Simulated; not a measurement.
# Ca2MgPt2: one candidate structure, part 3 of 3

Aim: relax Ca2MgPt2 from this start, LiCu2P2 type (I4/mmm, No. 139), and see where it ends.

DFT PBE, scalar-relativistic, plane waves, PAW.

## (5) The same system, input altered

Contents of input.yaml:

```yaml
crystal:
  lattice:
    - [-1.9294942301, 1.9294942301, 8.8984951619]
    - [1.9294942301, -1.9294942301, 8.8984951619]
    - [1.9294942301, 1.9294942301, -8.8984951619]
  atoms:
    - { symbol: Ca, position: [0.3717383328, 0.3717383328, 0.0] }
    - { symbol: Ca, position: [0.6282616672, 0.6282616672, 0.0] }
    - { symbol: Mg, position: [0.0, 0.0, 0.0] }
    - { symbol: Pt, position: [0.75, 0.25, 0.5] }
    - { symbol: Pt, position: [0.25, 0.75, 0.5] }
basis:
  ecutwfc: "80 eV"
kpoints:
  mp_grid: { grid: [14, 14, 14] }
hamiltonian:
  xc: pbe
scf:
  occupations: { method: gaussian, width: 0.1 }
  max_iter: 75
output:
  forces: true
  eigenvalues: true
  stress: true
```

Started as:

```sh
dft run input.yaml --threads 1 --pin off --max-ram 2560MiB --backend cpu --events-out ev --progress --plain --runs-dir out
```

Output (excerpt; [...] marks lines left out):

```text
Warning: basis.ecutwfc = 80 eV is below the records' recommended 420 eV, and the density's cutoff is lower with it unless basis.ecutrho_ratio is high enough to keep the records' density cutoff: compare with a run at a higher cutoff
Warning: RAYON_NUM_THREADS=1 ignored (pool sized by the plan → 1); use --threads N
[...]
Pseudopotentials: kind: paw
Pseudopotential: Ca, paw, valence charge 10, recommended cutoff 420 eV (normal), Ca.paw
Pseudopotential: Mg, paw, valence charge 10, recommended cutoff 420 eV (normal), Mg.paw
[...]
Fermi energy:    11.814443 eV
[...]
--- Forces (eV/Å), atoms counted from 1 ---
  atom   1  Ca     0.00000000    -0.00000000     3.33975321
  atom   2  Ca    -0.00000000     0.00000000    -3.33975321
  atom   3  Mg    -0.00000000     0.00000000     0.00000000
  atom   4  Pt     0.00000000    -0.00000000    -0.00000000
  atom   5  Pt    -0.00000000    -0.00000000     0.00000000
[...]
--- Stress (GPa, compression-positive) ---
      -68.871535      -0.000000      -0.000000
       -0.000000     -68.871535      -0.000000
       -0.000000      -0.000000      -9.138343
  P = ⅓ Tr σ = -48.9605 GPa (-489.605 kbar)
--- Band table (eV; the first three rows and the last of 244) ---
[...]
```

Run time: 13 s. Hardware: 1 thread of Intel Xeon Platinum 8259CL at 2.50GHz (Skylake/Cascade Lake), shared host; peak memory 0.45 GiB.

## (6) Can this result be trusted?

This run ends as converged, with warnings (cutoff below recommended). It gives a pressure of -49 GPa and a largest force of 3.3 eV/Å, far from the sound run.

In the input, basis.ecutwfc is 80 eV. The cutoff lies far under what these potentials need. The potentials' recommended cutoff is 420 eV.

The way back: set basis.ecutwfc to 420.

| run | ending | energy change | pressure (GPa) | gap (eV) | force (eV/Å) | cycles | time |
| --- | --- | --- | --- | --- | --- | --- | --- |
| step 4 | converged | 0 | 0.0 | 0.00 | 0.00 | - | 6.1 min |
| altered | converged | +248.67 eV/atom | -49.0 | 0.00 | 3.34 | 11 | 13 s |

Changing the cutoff moves the energy by +248.67 eV/atom, and the pressure goes from 0.0 to -49.0 GPa and the largest force goes from 0.00 to 3.34 eV/Å. The lower cutoff gives the higher energy: the smaller basis describes the state less well. The log warns that the cutoff is under what these potentials recommend, so the shift is basis error.

## (7) Results

What follows sums up all 3 parts. Changes of volume or cell count from the first structure of part 1.

Formation energies count from the elements, computed with the same settings in runs not shown here.

| quantity | value |
| --- | --- |
| cell (conventional) | a = 3.859 Å, b = 3.859 Å, c = 17.797 Å, α = 90.00°, β = 90.00°, γ = 90.00° |
| space group | I4/mmm (No. 139) |
| volume | 26.50 Å³/atom |
| gap on the mesh | none (metal) |
| formation energy from the elements | -0.371 eV/atom |

What this shows: The space group stayed I4/mmm, and from the first guess the volume went from 21.93 to 26.50 Å³/atom. With -0.37 eV/atom it lies under the elements, which doesn't yet make it stable against other compounds of them. Spin-orbit coupling is left out for Pt.
